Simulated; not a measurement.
# CH8OSi2 (SMILES C[SiH2][SiH2]O) at BHLYP/6-31G(d) (spherical functions)

Aim: the vertical ionisation energy of CH8OSi2 at BHLYP/6-31G* (spherical functions), from 2 runs. 

Program for the calculation: unnamed code.

88 further runs of the same task are left out: 88 set aside as unsound or not needed. Runs told in other sessions of the task aren't counted.

**1. The system as given**

CH8OSi2: 12 atoms, total charge 0, spin state singlet. As SMILES, `C[SiH2][SiH2]O`. The shape is that of a PBE0-D4/def2-TZVP optimisation. This is one conformer, not always the lowest.

Bond lengths: C1–Si2 1.878 Å, Si2–Si3 2.348 Å, Si3–O4 1.656 Å, C1–H5 1.092 Å, C1–H6 1.092 Å, C1–H7 1.092 Å, Si2–H8 1.491 Å, Si2–H9 1.494 Å, Si3–H10 1.495 Å, Si3–H11 1.486 Å, O4–H12 0.958 Å. Some angles: C1–Si2–Si3 111.4°, Si2–Si3–O4 112.9°, C1–Si2–H8 110.3°, C1–Si2–H9 109.9°, Si3–Si2–H8 109.8°, Si3–Si2–H9 108.3°, Si2–C1–H5 110.9°, Si2–C1–H6 110.7°, Si2–C1–H7 110.8°, Si2–Si3–H10 108.5°.

**2. The energy at BHLYP/6-31G(d) (spherical functions)**

Contents of in.yaml:

```yaml
basis:
  gaussian:
    orbitals: 6-31G_st_-spherical.json
crystal:
  periodic: [false, false, false]
  atoms:
    - {symbol: C, position_ang: [-1.363900, 1.513800, -0.148900]}
    - {symbol: Si, position_ang: [-0.392800, 0.194400, 0.769900]}
    - {symbol: Si, position_ang: [0.929600, -1.075200, -0.697500]}
    - {symbol: O, position_ang: [1.869100, -2.191700, 0.084900]}
    - {symbol: H, position_ang: [-0.692800, 2.186400, -0.687200]}
    - {symbol: H, position_ang: [-1.958800, 2.110300, 0.546100]}
    - {symbol: H, position_ang: [-2.043300, 1.060200, -0.874000]}
    - {symbol: H, position_ang: [-1.318500, -0.701500, 1.520400]}
    - {symbol: H, position_ang: [0.506600, 0.832900, 1.777800]}
    - {symbol: H, position_ang: [1.768000, -0.141100, -1.510100]}
    - {symbol: H, position_ang: [0.088400, -1.859400, -1.638400]}
    - {symbol: H, position_ang: [2.426500, -1.874200, 0.796300]}
output: {orbitals: {seedname: orbitals}}
hamiltonian:
  xc: {name: BHLYP}
accuracy: high
```

The basis set 6-31G* is read from a file made from the Basis Set Exchange's data (not shown).

Command:

```
dft run in.yaml --threads 1 --pin off --max-ram 2610MiB --events-out events.jsonl --progress --plain --runs-dir runs
```

Output:

```text
Warning: RAYON_NUM_THREADS=1 ignored (pool sized by the plan → 1); use --threads N
Functional definition: BHLYP
  name "BHLYP"
  parameter a = 0.5
  exchange = (1 - a)*b88_x + a*exact_x
  correlation = lyp_c
1893 factors; integrals over basis functions are off by at most 5.9e-9 eV
mean field evaluation 1: about -18962.9985 eV, gradient 4.9e1 eV
mean field evaluation 2: about -18962.4948 eV, gradient 5.2e1 eV
mean field evaluation 4: about -18967.6629 eV, gradient 1.7e0 eV
mean field evaluation 8: about -18967.7368 eV, gradient 3.5e-2 eV
mean field evaluation 16: about -18967.7368 eV, gradient 4.0e-6 eV
mean field -18967.73679677 eV, -697.0514704876 hartree, gradient 5.0e-8 eV, S^2 0.000000; 0 other end points of the search recorded, 0 dependent functions left out
reference -18967.73682726 eV, -697.0514716080 hartree; 25, 25 occupied and 55, 55 virtual orbitals, 1893 factors
Total energy: -18967.73682726 eV, -697.0514716080 hartree
```

Wall time 5.1 s (1 thread of Intel Xeon 6975P-C (Granite Rapids), shared host); peak memory 0.29 GiB.

**3. The doublet cation, same level**

Edit in.yaml of step 2 so:

```diff
@@ -18,5 +18,10 @@
     - {symbol: H, position_ang: [2.426500, -1.874200, 0.796300]}
-output: {orbitals: {seedname: orbitals}}
+magnetization:
+  spin_polarized: true
+  initial_magnetization: 1
+accuracy: high
 hamiltonian:
   xc: {name: BHLYP}
-accuracy: high
+output:
+  orbitals: {seedname: orbitals}
+total_charge: 1
```

The basis set 6-31G* is read from a file made from the Basis Set Exchange's data (not shown).

Command:

```
dft run in.yaml --threads 1 --pin off --max-ram 2610MiB --events-out events.jsonl --progress --plain --runs-dir runs
```

Output:

```text
Warning: RAYON_NUM_THREADS=1 ignored (pool sized by the plan → 1); use --threads N
[... 5 set-up lines as earlier in the session ...]
1891 factors; integrals over basis functions are off by at most 5.9e-9 eV
mean field evaluation 1: about -18948.1567 eV, gradient 5.0e1 eV
mean field evaluation 2: about -18935.7564 eV, gradient 7.2e1 eV
mean field evaluation 4: about -18957.9226 eV, gradient 3.1e0 eV
mean field evaluation 8: about -18958.0552 eV, gradient 2.9e-1 eV
mean field evaluation 16: about -18958.0583 eV, gradient 1.0e-3 eV
mean field evaluation 32: about -18958.0583 eV, gradient 7.0e-7 eV
mean field -18958.05834443 eV, -696.6957939243 hartree, gradient 2.1e-8 eV, S^2 0.758486; 0 other end points of the search recorded, 0 dependent functions left out
reference -18958.05837411 eV, -696.6957950150 hartree; 25, 24 occupied and 55, 56 virtual orbitals, 1891 factors
Total energy: -18958.05837411 eV, -696.6957950150 hartree
```

Wall time 11 s (1 thread of Intel Xeon 6975P-C (Granite Rapids), shared host); peak memory 0.42 GiB.

**4. Summary of results**

At BHLYP/6-31G* (spherical functions):

```
                                          quantity          value
                     singlet CH8OSi2: total energy  -697.05147 Eh
                      singlet CH8OSi2: HOMO energy       -8.58 eV
                      singlet CH8OSi2: LUMO energy        0.77 eV
                    singlet CH8OSi2: HOMO–LUMO gap        9.35 eV
                      doublet cation: total energy  -696.69580 Eh
doublet cation: HOMO energy (highest over α and β)      -15.67 eV
 doublet cation: LUMO energy (lowest over α and β)      -10.77 eV
                              doublet cation: ⟨S²⟩          0.758
vertical ionisation energy (to the doublet cation)       9.678 eV
```

Removing an electron at fixed nuclei costs 9.68 eV (223 kcal/mol). The negative HOMO energy of the first species, 8.58 eV, lies 1.10 eV below that difference.
